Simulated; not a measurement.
**YF3: a trial structure relaxed**

Aim: relax YF3 from this start, random cell without symmetry, and see where it ends.

Program: an electronic-structure code. Level of theory: DFT PBE, scalar-relativistic, plane waves, PAW. These are calculated values, not measurements.

## Step 1: The system as given

It takes space group P1 (No. 1, triclinic). Conventional cell: a = 3.563 Å, b = 3.711 Å, c = 5.231 Å, α = 85.98°, β = 71.46°, γ = 63.24°. Y (site symmetry 1) has 6 F at 2.61 to 2.83 Å as nearest neighbours. Around F (site symmetry 1) lie 1 F at 1.55 Å. F (site symmetry 1) is surrounded by 2 F at 1.71 to 1.93 Å. Around F (site symmetry 1) lie 2 F at 1.55 to 1.71 Å.

Structure file:

```
Y F
1.0
     5.72662    0.00000    0.00000
     1.60298    3.34702    0.00000
     0.14216   -1.84668    3.04380
Y F
1 3
Direct
  0.32719 0.19211 0.27371
  0.85384 0.85361 0.26986
  0.74582 0.32799 0.11757
  0.96695 0.09741 0.62770
```

## Step 2: A loose first relaxation

input.yaml reads:

```yaml
crystal:
  lattice:
    - [5.7266204128, 0.0, 0.0]
    - [1.6029768807, 3.3470240597, 0.0]
    - [0.1421553282, -1.8466794123, 3.0438019323]
  atoms:
    - { symbol: "Y", position: [0.3271901355, 0.1921088105, 0.2737089963] }
    - { symbol: F, position: [0.8538389896, 0.8536110197, 0.2698635558] }
    - { symbol: F, position: [0.7458214191, 0.3279904531, 0.1175724457] }
    - { symbol: F, position: [0.9669489471, 0.0974090192, 0.6276987398] }
basis:
  ecutwfc: 420
kpoints:
  mp_grid: { grid: [4, 6, 6] }
hamiltonian:
  xc: pbe
scf:
  occupations: { method: gaussian, width: 0.1 }
  lower_state_search: "off"
output:
  forces: true
  stress: true
  eigenvalues: true
relax:
  adjacent_minimum: "off"
  f_tol: 0.04
  max_steps: 70
  cell: { stress_tol: 0.4 }
```

Launch:

```
dft run input.yaml --threads 1 --pin off --max-ram 2560MiB --backend cpu --events-out ev --progress --plain --runs-dir out
```

The program printed:

```text
Warning: RAYON_NUM_THREADS=1 ignored (pool sized by the plan → 1); use --threads N
Engine: dft, x86_64-unknown-linux-gnu
Pseudopotentials: kind: paw
Pseudopotential: Y, paw, valence charge 11, recommended cutoff 420 eV (normal), Y.paw
Pseudopotential: F, paw, valence charge 7, recommended cutoff 420 eV (normal), F.paw
Functional definition: PBE
  parameter kappa = 0.804
  parameter beta = 0.06672455060314922
  exchange = pbe_x(kappa = kappa, mu = beta*pi^2/3)
  correlation = pbe_c(beta = beta)
Crystal: 4 atoms, lattice volume = 58.341 Å³
Basis set: ecut = 420 eV, 1133 PW (Γ), exchange–correlation on 80×50×48 points (8 copies of the dense FFT grid, shifted against one another)
Bands: 20, of which v1, the nominal top of the filled ones, is band 16 counted from 1 (15 counted from 0)
Symmetry: 1 space group operations
Space group: P1 (ITA 1), of the structure as read, at distance tolerance 3.9e-5 Å
k-points: 76 of 144 (time reversal used)
Non-local potential: Y, projectors of the file, l = 0: 3, l = 1: 2, l = 2: 2, l = 3: 1
Non-local potential: F, projectors of the file, l = 0: 2, l = 1: 2, l = 2: 1
PAW form: soft (Blöchl's): semilocal exchange-correlation on the pseudo side does not see the compensation charge
PAW one-centre angular grid: Y, 590 points (default); XC on 64 Gauss nodes
PAW one-centre angular grid: F, 110 points (default); XC on 64 Gauss nodes
Initial density: superposition of atomic densities (neutral atoms: chi_scale 0, normalization atom), corrected by the library's trained network
Initial wavefunctions: pseudopotential atomic-orbital guess
Functional: x = pbe(κ = 0.804, μ = 0.2195149727645171), c = pbe(β = 0.06672455060314922)
SCF iter   1: F=—  HF=-6267.608980 eV  |F-HF|=—  |Δ(HF+E_count)|=         —  Δρ=1.99e-2  dr2=1.82e-1  ethr=1.77e-3  ⟨swp⟩=5.7  Hψ=6373  notcnv=0
preconditioner: auto → LDOS  [metal: Δε(μ)=0.034 eV  Ē_g=13.850 eV  σ=0.100 eV  W_gap=0.19  n_scr=16 (ndim 8)  ℏωp=26.6 eV  f_vac=0.028  D(μ)=1.09/eV (n_scr^D=2)  β→1.0]
SCF iter   2: F=—  HF=-6267.626065 eV  |F-HF|=—  |Δ(HF+E_count)|=   1.71e-2  Δρ=2.70e-2  dr2=5.02e-1  ethr=5.70e-4  ⟨swp⟩=2.9  Hψ=3103  notcnv=0  recentre
SCF iter   3: F=—  HF=-6267.597788 eV  |F-HF|=—  |Δ(HF+E_count)|=   2.83e-2  Δρ=8.82e-3  dr2=4.27e-2  ethr=5.70e-4  ⟨swp⟩=2.7  Hψ=2288  notcnv=0
SCF iter   4: F=—  HF=-6267.594959 eV  |F-HF|=—  |Δ(HF+E_count)|=   2.83e-3  Δρ=1.16e-3  dr2=5.57e-4  ethr=1.33e-4  ⟨swp⟩=1.0  Hψ=1569  notcnv=0
SCF iter   5: F=—  HF=-6267.595015 eV  |F-HF|=—  |Δ(HF+E_count)|=   5.63e-5  Δρ=4.80e-4  dr2=8.49e-5  ethr=1.74e-6  ⟨swp⟩=2.3  Hψ=2160  notcnv=0
SCF iter   6: F=—  HF=-6267.595052 eV  |F-HF|=—  |Δ(HF+E_count)|=   3.70e-5  Δρ=2.37e-4  dr2=2.27e-5  ethr=2.65e-7  ⟨swp⟩=2.1  Hψ=2435  notcnv=0
SCF iter   7: F=—  HF=-6267.595054 eV  |F-HF|=—  |Δ(HF+E_count)|=   1.90e-6  Δρ=7.75e-5  dr2=2.49e-6  ethr=7.08e-8  ⟨swp⟩=2.0  Hψ=2554  notcnv=0
SCF iter   8: F=—  HF=-6267.595055 eV  |F-HF|=—  |Δ(HF+E_count)|=   2.46e-7  Δρ=1.98e-5  dr2=1.86e-7  ethr=7.77e-9  ⟨swp⟩=2.1  Hψ=2495  notcnv=0
SCF iter   9: F=-6267.595055 eV  HF=-6267.595055 eV  |F-HF|=1.18e-9  |Δ(HF+E_count)|=   4.26e-8  Δρ=3.42e-6  dr2=7.61e-9  ethr=3.13e-10  ⟨swp⟩=4.1  Hψ=5108  notcnv=0
SCF 1 converged in 9 iterations: F = -6267.595055 eV  dr2 = 7.61e-9
relax step   1: F+E_penalty+E_count = -6267.59505468 eV  Δ(F+E_penalty+E_count) = +0.000e0 eV  max|allowed force component| = 1.126e1 eV/Å  Δτ_max = 0.0000 Å  P = +20.726 GPa  Ω = 58.341 Å³  (9 SCF iters, dr2 threshold 1.00e-7 eV, accepted)
Crystal: 4 atoms, lattice volume = 58.610 Å³
Basis set: ecut = 420 eV, 1151 PW (Γ), exchange–correlation on 80×50×48 points (8 copies of the dense FFT grid, shifted against one another)
Initial density: handed on by an earlier stage of this run
Initial wavefunctions: those handed on with the density
SCF iter   1: F=—  HF=-6272.844942 eV  |F-HF|=—  |Δ(HF+E_count)|=         —  Δρ=9.00e-2  dr2=5.78e0  ethr=3.10e-3  ⟨swp⟩=7.2  Hψ=7429  notcnv=0
preconditioner: auto → none  [insulator: Δε(μ)=0.959 eV  Ē_g=14.604 eV  σ=0.100 eV  W_gap=1.00  n_scr=16 (ndim 8)  ℏωp=26.6 eV  f_vac=0.026  D(μ)=0.00/eV (n_scr^D=0)  ε∞_Penn≈4.3]
SCF iter   2: F=—  HF=-6277.476690 eV  |F-HF|=—  |Δ(HF+E_count)|=    4.63e0  Δρ=2.69e-1  dr2=5.82e1  ethr=3.10e-3  ⟨swp⟩=3.0  Hψ=3711  notcnv=0  recentre
preconditioner: auto → LDOS  [metal: Δε(μ)=0.022 eV  Ē_g=12.657 eV  σ=0.100 eV  W_gap=0.12  n_scr=16 (ndim 8)  ℏωp=26.6 eV  f_vac=0.033  D(μ)=1.99/eV (n_scr^D=16)  β→1.0]
SCF iter   3: F=—  HF=-6272.140041 eV  |F-HF|=—  |Δ(HF+E_count)|=    5.34e0  Δρ=5.40e-2  dr2=2.22e0  ethr=3.10e-3  ⟨swp⟩=3.1  Hψ=3900  notcnv=0
SCF iter   4: F=—  HF=-6271.863362 eV  |F-HF|=—  |Δ(HF+E_count)|=   2.77e-1  Δρ=2.06e-2  dr2=1.87e-1  ethr=3.10e-3  ⟨swp⟩=2.3  Hψ=2450  notcnv=0
SCF iter   5: F=—  HF=-6271.847146 eV  |F-HF|=—  |Δ(HF+E_count)|=   1.62e-2  Δρ=4.85e-3  dr2=1.02e-2  ethr=5.83e-4  ⟨swp⟩=1.4  Hψ=1694  notcnv=0
SCF iter   6: F=—  HF=-6271.846200 eV  |F-HF|=—  |Δ(HF+E_count)|=   9.45e-4  Δρ=3.21e-3  dr2=6.95e-3  ethr=3.18e-5  ⟨swp⟩=2.0  Hψ=2158  notcnv=0
SCF iter   7: F=—  HF=-6271.845865 eV  |F-HF|=—  |Δ(HF+E_count)|=   3.35e-4  Δρ=2.11e-3  dr2=3.43e-3  ethr=2.17e-5  ⟨swp⟩=1.0  Hψ=1568  notcnv=0
SCF iter   8: F=—  HF=-6271.845605 eV  |F-HF|=—  |Δ(HF+E_count)|=   2.60e-4  Δρ=7.07e-4  dr2=4.10e-4  ethr=1.07e-5  ⟨swp⟩=1.0  Hψ=1520  notcnv=0
SCF iter   9: F=—  HF=-6271.845572 eV  |F-HF|=—  |Δ(HF+E_count)|=   3.36e-5  Δρ=1.45e-4  dr2=1.87e-5  ethr=1.28e-6  ⟨swp⟩=1.0  Hψ=1520  notcnv=0
SCF iter  10: F=—  HF=-6271.845571 eV  |F-HF|=—  |Δ(HF+E_count)|=   6.83e-7  Δρ=2.95e-5  dr2=6.57e-7  ethr=5.83e-8  ⟨swp⟩=1.3  Hψ=1613  notcnv=0
SCF iter  11: F=-6271.845571 eV  HF=-6271.845571 eV  |F-HF|=2.57e-8  |Δ(HF+E_count)|=   1.13e-8  Δρ=7.67e-6  dr2=3.82e-8  ethr=1.25e-9  ⟨swp⟩=4.8  Hψ=6030  notcnv=0
SCF 2 converged in 11 iterations: F = -6271.845571 eV  dr2 = 3.82e-8
relax step   2: F+E_penalty+E_count = -6271.84557119 eV  Δ(F+E_penalty+E_count) = -4.251e0 eV  max|allowed force component| = 8.944e0 eV/Å  Δτ_max = 0.1965 Å  P = +5.648 GPa  Ω = 58.610 Å³  energy of the carried Pulay correction = -9.944e-4 eV  (11 SCF iters, dr2 threshold 4.00e-7 eV, accepted)
Crystal: 4 atoms, lattice volume = 57.387 Å³
Basis set: ecut = 420 eV, 1125 PW (Γ), exchange–correlation on 80×50×48 points (8 copies of the dense FFT grid, shifted against one another)
SCF iter   1: F=—  HF=-6275.466889 eV  |F-HF|=—  |Δ(HF+E_count)|=         —  Δρ=5.02e-2  dr2=1.32e0  ethr=3.10e-3  ⟨swp⟩=6.9  Hψ=7459  notcnv=0
preconditioner: auto → none  [insulator: Δε(μ)=1.323 eV  Ē_g=14.599 eV  σ=0.100 eV  W_gap=1.00  n_scr=16 (ndim 8)  ℏωp=26.8 eV  f_vac=0.029  D(μ)=0.00/eV (n_scr^D=0)  ε∞_Penn≈4.4]
SCF iter   2: F=—  HF=-6275.715760 eV  |F-HF|=—  |Δ(HF+E_count)|=   2.49e-1  Δρ=8.90e-2  dr2=4.96e0  ethr=3.10e-3  ⟨swp⟩=2.0  Hψ=3192  notcnv=0  recentre
preconditioner: auto → LDOS  [metal: Δε(μ)=0.056 eV  Ē_g=13.536 eV  σ=0.100 eV  W_gap=0.29  n_scr=16 (ndim 8)  ℏωp=26.8 eV  f_vac=0.038  D(μ)=0.66/eV (n_scr^D=2)  β→1.0]
SCF iter   3: F=—  HF=-6275.281819 eV  |F-HF|=—  |Δ(HF+E_count)|=   4.34e-1  Δρ=3.02e-2  dr2=5.01e-1  ethr=3.10e-3  ⟨swp⟩=2.4  Hψ=2983  notcnv=0
SCF iter   4: F=—  HF=-6275.192209 eV  |F-HF|=—  |Δ(HF+E_count)|=   8.96e-2  Δρ=5.35e-3  dr2=1.40e-2  ethr=1.57e-3  ⟨swp⟩=2.2  Hψ=2304  notcnv=0
SCF iter   5: F=—  HF=-6275.190877 eV  |F-HF|=—  |Δ(HF+E_count)|=   1.33e-3  Δρ=1.18e-3  dr2=5.22e-4  ethr=4.36e-5  ⟨swp⟩=2.3  Hψ=2531  notcnv=0
SCF iter   6: F=—  HF=-6275.190951 eV  |F-HF|=—  |Δ(HF+E_count)|=   7.41e-5  Δρ=3.62e-4  dr2=5.00e-5  ethr=1.63e-6  ⟨swp⟩=2.0  Hψ=2229  notcnv=0
SCF iter   7: F=—  HF=-6275.190985 eV  |F-HF|=—  |Δ(HF+E_count)|=   3.42e-5  Δρ=1.35e-4  dr2=5.94e-6  ethr=1.56e-7  ⟨swp⟩=2.0  Hψ=2308  notcnv=0
SCF iter   8: F=—  HF=-6275.190990 eV  |F-HF|=—  |Δ(HF+E_count)|=   4.60e-6  Δρ=3.47e-5  dr2=4.79e-7  ethr=1.86e-8  ⟨swp⟩=2.0  Hψ=2366  notcnv=0
SCF iter   9: F=-6275.190990 eV  HF=-6275.190990 eV  |F-HF|=1.02e-8  |Δ(HF+E_count)|=   5.27e-7  Δρ=7.39e-6  dr2=2.64e-8  ethr=1.25e-9  ⟨swp⟩=5.0  Hψ=6787  notcnv=0
SCF 3 converged in 9 iterations: F = -6275.190990 eV  dr2 = 2.64e-8
relax step   3: F+E_penalty+E_count = -6275.19099028 eV  Δ(F+E_penalty+E_count) = -3.345e0 eV  max|allowed force component| = 6.475e0 eV/Å  Δτ_max = 0.1968 Å  P = -0.471 GPa  Ω = 57.387 Å³  energy of the carried Pulay correction = +3.564e-3 eV  (9 SCF iters, dr2 threshold 4.00e-7 eV, accepted)
[... from here on, the SCF cycles and remarks between the steps are left out ...]
relax step   4: F+E_penalty+E_count = -6277.56993038 eV  Δ(F+E_penalty+E_count) = -2.379e0 eV  max|allowed force component| = 3.735e0 eV/Å  Δτ_max = 0.1942 Å  P = -0.130 GPa  Ω = 55.770 Å³  energy of the carried Pulay correction = +9.747e-3 eV  (8 SCF iters, dr2 threshold 4.00e-7 eV, accepted)
relax step   5: F+E_penalty+E_count = -6279.04858898 eV  Δ(F+E_penalty+E_count) = -1.479e0 eV  max|allowed force component| = 1.886e0 eV/Å  Δτ_max = 0.1945 Å  P = +3.702 GPa  Ω = 54.376 Å³  energy of the carried Pulay correction = +1.522e-2 eV  (7 SCF iters, dr2 threshold 4.00e-7 eV, accepted)
relax step   6: F+E_penalty+E_count = -6280.07979114 eV  Δ(F+E_penalty+E_count) = -1.031e0 eV  max|allowed force component| = 1.558e0 eV/Å  Δτ_max = 0.1947 Å  P = +4.373 GPa  Ω = 54.016 Å³  energy of the carried Pulay correction = +1.665e-2 eV  (7 SCF iters, dr2 threshold 4.00e-7 eV, accepted)
relax step   7: F+E_penalty+E_count = -6280.72566099 eV  Δ(F+E_penalty+E_count) = -6.459e-1 eV  max|allowed force component| = 1.249e0 eV/Å  Δτ_max = 0.1844 Å  P = +3.965 GPa  Ω = 54.155 Å³  energy of the carried Pulay correction = +1.609e-2 eV  (7 SCF iters, dr2 threshold 4.00e-7 eV, accepted)
relax step   8: F+E_penalty+E_count = -6281.09851546 eV  Δ(F+E_penalty+E_count) = -3.729e-1 eV  max|allowed force component| = 9.513e-1 eV/Å  Δτ_max = 0.1949 Å  P = +1.250 GPa  Ω = 54.675 Å³  energy of the carried Pulay correction = +1.403e-2 eV  (7 SCF iters, dr2 threshold 4.00e-7 eV, accepted)
relax step   9: F+E_penalty+E_count = -6281.34445080 eV  Δ(F+E_penalty+E_count) = -2.459e-1 eV  max|allowed force component| = 5.410e-1 eV/Å  Δτ_max = 0.2000 Å  P = +1.843 GPa  Ω = 55.183 Å³  energy of the carried Pulay correction = +1.203e-2 eV  (7 SCF iters, dr2 threshold 4.00e-7 eV, accepted)
relax step  10: F+E_penalty+E_count = -6281.51612208 eV  Δ(F+E_penalty+E_count) = -1.717e-1 eV  max|allowed force component| = 1.651e-1 eV/Å  Δτ_max = 0.1888 Å  P = -0.133 GPa  Ω = 56.831 Å³  energy of the carried Pulay correction = +5.670e-3 eV  (7 SCF iters, dr2 threshold 4.00e-7 eV, accepted)
relax step  11: F+E_penalty+E_count = -6281.54682830 eV  Δ(F+E_penalty+E_count) = -3.071e-2 eV  max|allowed force component| = 2.748e-2 eV/Å  Δτ_max = 0.1136 Å  P = +0.146 GPa  Ω = 57.233 Å³  energy of the carried Pulay correction = +4.147e-3 eV  (7 SCF iters, dr2 threshold 4.00e-7 eV, accepted)
relax step  12: F+E_penalty+E_count = -6281.68811405 eV  Δ(F+E_penalty+E_count) = -1.413e-1 eV  max|allowed force component| = 2.064e-2 eV/Å  Δτ_max = 0.0000 Å  P = +3.250 GPa  Ω = 57.233 Å³  stress off target by 7.12e0 GPa  SCF on the basis re-selected at this cell (its energy is not comparable with the rows above)  (7 SCF iters)
relax step  13: F+E_penalty+E_count = -6281.75503792 eV  Δ(F+E_penalty+E_count) = -6.692e-2 eV  max|allowed force component| = 3.508e-2 eV/Å  Δτ_max = 0.0327 Å  P = +1.441 GPa  Ω = 58.394 Å³  energy of the carried Pulay correction = -4.458e-3 eV  (6 SCF iters, dr2 threshold 4.00e-7 eV, accepted)
relax step  14: F+E_penalty+E_count = -6281.76822061 eV  Δ(F+E_penalty+E_count) = -1.318e-2 eV  max|allowed force component| = 1.492e-2 eV/Å  Δτ_max = 0.0376 Å  P = -0.357 GPa  Ω = 59.524 Å³  energy of the carried Pulay correction = -8.700e-3 eV  (6 SCF iters, dr2 threshold 4.00e-7 eV, accepted)
relax step  15: F+E_penalty+E_count = -6281.76946279 eV  Δ(F+E_penalty+E_count) = -1.242e-3 eV  max|allowed force component| = 1.512e-3 eV/Å  Δτ_max = 0.0064 Å  P = +0.089 GPa  Ω = 59.367 Å³  energy of the carried Pulay correction = -8.111e-3 eV  (5 SCF iters, dr2 threshold 4.00e-7 eV, accepted)
relax step  16: F+E_penalty+E_count = -6281.79839443 eV  Δ(F+E_penalty+E_count) = -2.893e-2 eV  max|allowed force component| = 2.327e-3 eV/Å  Δτ_max = 0.0000 Å  P = +0.866 GPa  Ω = 59.367 Å³  stress off target by 2.06e0 GPa  SCF on the basis re-selected at this cell (its energy is not comparable with the rows above)  (6 SCF iters)
relax step  17: F+E_penalty+E_count = -6281.80703047 eV  Δ(F+E_penalty+E_count) = -8.636e-3 eV  max|allowed force component| = 7.786e-4 eV/Å  Δτ_max = 0.0125 Å  P = +0.232 GPa  Ω = 59.832 Å³  energy of the carried Pulay correction = -1.738e-3 eV  (5 SCF iters, dr2 threshold 4.00e-7 eV, accepted)
relax step  18: F+E_penalty+E_count = -6281.80736511 eV  Δ(F+E_penalty+E_count) = -3.346e-4 eV  max|allowed force component| = 1.691e-3 eV/Å  Δτ_max = 0.0040 Å  P = -0.029 GPa  Ω = 59.997 Å³  energy of the carried Pulay correction = -2.384e-3 eV  (5 SCF iters, dr2 threshold 4.00e-7 eV, accepted)
relax step  19: F+E_penalty+E_count = -6281.81208794 eV  Δ(F+E_penalty+E_count) = -4.723e-3 eV  max|allowed force component| = 1.497e-3 eV/Å  Δτ_max = 0.0000 Å  P = +0.057 GPa  Ω = 59.997 Å³  stress off target by 4.09e-1 GPa  SCF on the basis re-selected at this cell (its energy is not comparable with the rows above)  (5 SCF iters)
relax step  20: F+E_penalty+E_count = -6281.81280912 eV  Δ(F+E_penalty+E_count) = -7.212e-4 eV  max|allowed force component| = 3.821e-4 eV/Å  Δτ_max = 0.0035 Å  P = -0.000 GPa  Ω = 60.048 Å³  energy of the carried Pulay correction = -1.807e-4 eV  (4 SCF iters, dr2 threshold 4.00e-7 eV, accepted)
iter 1 solved again at ethr=6.23e-8 eV; its pass at ethr=3.10e-3 eV (dr2=1.99e-5 eV) is discarded
SCF iter   1: F=—  HF=-6281.813060 eV  |F-HF|=—  |Δ(HF+E_count)|=         —  Δρ=7.85e-5  dr2=6.04e-7  ethr=6.23e-8  ⟨swp⟩=3.5  Hψ=11548  notcnv=0
preconditioner: auto → Resta (q_TF=auto, 2.457 Å⁻¹)  ε∞=3.3  [insulator: Δε(μ)=7.643 eV  Ē_g=17.235 eV  σ=0.100 eV  W_gap=1.00  n_scr=20 (ndim 8)  ℏωp=26.2 eV  f_vac=0.187  D(μ)=0.00/eV (n_scr^D=0)  ε∞_Penn≈3.3]
SCF iter   2: F=—  HF=-6281.813141 eV  |F-HF|=—  |Δ(HF+E_count)|=   8.11e-5  Δρ=3.94e-5  dr2=1.27e-7  ethr=1.89e-9  ⟨swp⟩=2.0  Hψ=2735  notcnv=0
SCF iter   3: F=—  HF=-6281.813144 eV  |F-HF|=—  |Δ(HF+E_count)|=   3.56e-6  Δρ=1.11e-5  dr2=2.89e-8  ethr=3.96e-10  ⟨swp⟩=2.0  Hψ=2391  notcnv=0
SCF iter   4: F=-6281.813144 eV  HF=-6281.813144 eV  |F-HF|=2.59e-9  |Δ(HF+E_count)|=   1.45e-7  Δρ=1.55e-6  dr2=1.18e-9  ethr=8.00e-12  ⟨swp⟩=3.5  Hψ=6721  notcnv=0
SCF 21 converged in 4 iterations: F = -6281.813144 eV  dr2 = 1.18e-9
relax step  21: F+E_penalty+E_count = -6281.81314434 eV  Δ(F+E_penalty+E_count) = -3.352e-4 eV  max|allowed force component| = 3.864e-4 eV/Å  Δτ_max = 0.0000 Å  P = +0.006 GPa  Ω = 60.048 Å³  stress off target by 1.19e-1 GPa  SCF on the basis re-selected at this cell (its energy is not comparable with the rows above)  (4 SCF iters)
basis re-selected at this cell: Δ(F+E_penalty+E_count) = -3.352e-4 eV, ΔP = +0.006 GPa vs the last step (what re-selecting the basis moved, of the pressure what is left beyond the Pulay correction that the steps carried, after the strain that the cell walked since its last selection, with what the two solves' SCF thresholds leave and, on support functions, any second-order correction that the steps lacked; it is no measure of the basis error at this ecutwfc). This SCF's stress stands 1.19e-1 GPa from its target on what of the cell is left free (relax.cell.stress_tol is 4.00e-1 GPa) and its largest allowed force component is 3.86e-4 eV/Å (relax.f_tol is 4.00e-2 eV/Å): within both
SCF converged after 4 iterations
Free energy (F): -6281.813144 eV
Harris-Foulkes:  -6281.813144 eV  (|F-HF|=2.59e-9)
Internal energy: -6281.813144 eV  (E = F + TS)
E sigma→0 (E₀):  -6281.813144 eV
Fermi energy:    6.326865 eV
--- Per-component energies (eV) ---
  E_band       = -248.883362
  E_kinetic    = 924.855473
  E_local      = -2580.486850  (includes V_loc(G=0)·N_el)
  E_nonlocal   = 269.258952
  E_hartree    = 948.361773
  E_xc         = -414.310715
  E_vxc        = -507.846116  (∫ρ·V_xc dr)
  E_paw        = -3426.937494  (= ΣΔE_a)
  E_vpaw       = -251.395046  (= ΣTr[D̂ρ^β])
  E_aug_tail   = 0.006231  (compensation charges beyond the density's cutoff)
  E_ewald      = -2002.560514
  E_smearing   = -0.000000  (= −TS)
  E_closure    = -0.000000  (closes the sum)
  Σ components = -6281.813144   (vs F -6281.813144, Δ=0.00e0)
--- Forces (eV/Å), atoms counted from 1 ---
  atom   1  Y      0.00004160    -0.00003132    -0.00000714
  atom   2  F     -0.00001371    -0.00002515     0.00001429
  atom   3  F     -0.00038617     0.00023130    -0.00007355
  atom   4  F      0.00035936    -0.00017493     0.00006548
  max |Σ_I F_I| component: 1.08e-6 eV/Å
--- Stress (GPa, compression-positive) ---
        0.063659       0.035786      -0.071932
        0.035786      -0.051979      -0.008070
       -0.071931      -0.008070       0.006099
  P = ⅓ Tr σ = 0.0059 GPa (0.059 kbar)
--- Band table (eV; the first three rows and the last of 76) ---
  k-point 0: bands = ["-36.1083", "-17.7135", "-17.0834", "-17.0347", "-16.0256", "-16.0255", "-15.8935", "-0.5008", "-0.4999", "1.2571", "1.6121", "1.8183", "1.8299", "1.9487", "2.3192", "2.3304", "10.1482", "10.3901", "10.3975", "12.5109"]
  k-point 1: bands = ["-36.1025", "-17.9738", "-17.0988", "-17.0379", "-16.0437", "-15.9771", "-15.6455", "-0.2973", "-0.1891", "1.2043", "1.3244", "1.7921", "1.8892", "2.0208", "2.1056", "2.2452", "10.3768", "10.4082", "10.7207", "12.5552"]
  k-point 2: bands = ["-36.0907", "-18.3297", "-17.1545", "-17.0310", "-16.1126", "-16.0793", "-15.0539", "0.1074", "0.1899", "0.9330", "1.4671", "1.6273", "1.6627", "1.8383", "2.0811", "2.3313", "10.2617", "10.4236", "11.4877", "12.2815"]
  k-point 75: bands = ["-36.0845", "-18.4710", "-17.1931", "-17.0248", "-16.1711", "-16.0982", "-14.7872", "-0.0727", "0.5187", "1.0923", "1.4224", "1.5177", "1.6714", "1.7515", "2.0074", "2.4972", "10.1755", "10.4187", "11.0535", "12.5864"]
--- Relaxed structure (17 steps of the walk, 17 accepted, 4 SCFs on fresh bases) ---
  F+E_penalty+E_count = -6281.81314434 eV   max|allowed force component| = 3.864e-4 eV/Å   (the final SCF, on the basis selected at the relaxed cell)
  cell:  # Å, volume = 60.0480 Å³
    - [5.768910071823204, 0.9268417002304954, -0.8031249664838849]
    - [2.156523403327239, 3.3335115457694924, -0.2637450821312832]
    - [-0.5825515340716197, -1.7084839839099182, 3.54606344204863]
  atoms:
    - { symbol: Y, position: [0.3484485283112747, 0.2427803714258365, 0.32221156026086606] }
    - { symbol: F, position: [0.8484491927650425, 0.7427835433677581, 0.32220889834814437] }
    - { symbol: F, position: [0.4521216602231893, 0.47269776971464345, -0.011417898936437493] }
    - { symbol: F, position: [1.244780110000493, 0.012857617991761716, 0.655841177927427] }
```

Wall time 2.6 min (1 thread of Intel Xeon Platinum 8375C at 2.90GHz (Ice Lake), shared host); peak memory 0.47 GiB.

The steps of the relaxation:

```csv
step,E - E(step 1) (eV/cell),largest force component (eV/Å),pressure (GPa),volume (Å³)
1,0.0000,11.2647,20.73,58.34
2,-4.2505,8.9444,5.65,58.61
3,-7.5959,6.4755,-0.47,57.39
4,-9.9749,3.7346,-0.13,55.77
5,-11.4535,1.8855,3.70,54.38
6,-12.4847,1.5584,4.37,54.02
7,-13.1306,1.2489,3.97,54.16
8,-13.5035,0.9513,1.25,54.67
9,-13.7494,0.5410,1.84,55.18
10,-13.9211,0.1651,-0.13,56.83
11,-13.9518,0.0275,0.15,57.23
12,-14.0931,0.0206,3.25,57.23
13,-14.1600,0.0351,1.44,58.39
14,-14.1732,0.0149,-0.36,59.52
15,-14.1744,0.0015,0.09,59.37
16,-14.2033,0.0023,0.87,59.37
17,-14.2120,0.0008,0.23,59.83
18,-14.2123,0.0017,-0.03,60.00
19,-14.2170,0.0015,0.06,60.00
20,-14.2178,0.0004,0.00,60.05
21,-14.2181,0.0004,0.01,60.05
```

Step 1 is the start. Steps 12, 16, 19, 21 each repeat the geometry before them on a plane-wave basis chosen anew, so the energy can jump there without any move.

|  | before | after | change |
| --- | --- | --- | --- |
| a (Å) | 5.727 | 5.898 | +3.0 % |
| b (Å) | 3.711 | 3.979 | +7.2 % |
| c (Å) | 3.563 | 3.979 | +11.7 % |
| α (°) | 116.76 | 119.88 | +2.7 % |
| β (°) | 87.71 | 109.39 | +24.7 % |
| γ (°) | 64.41 | 47.87 | -25.7 % |
| volume (Å³/atom) | 14.59 | 15.01 | +2.9 % |
| shortest distance (Å) | 1.548 | 2.187 | +41.3 % |
| space group (0.01 Å) | P1 | C2/m | changed |

(Part 1 of 2 ends here.)
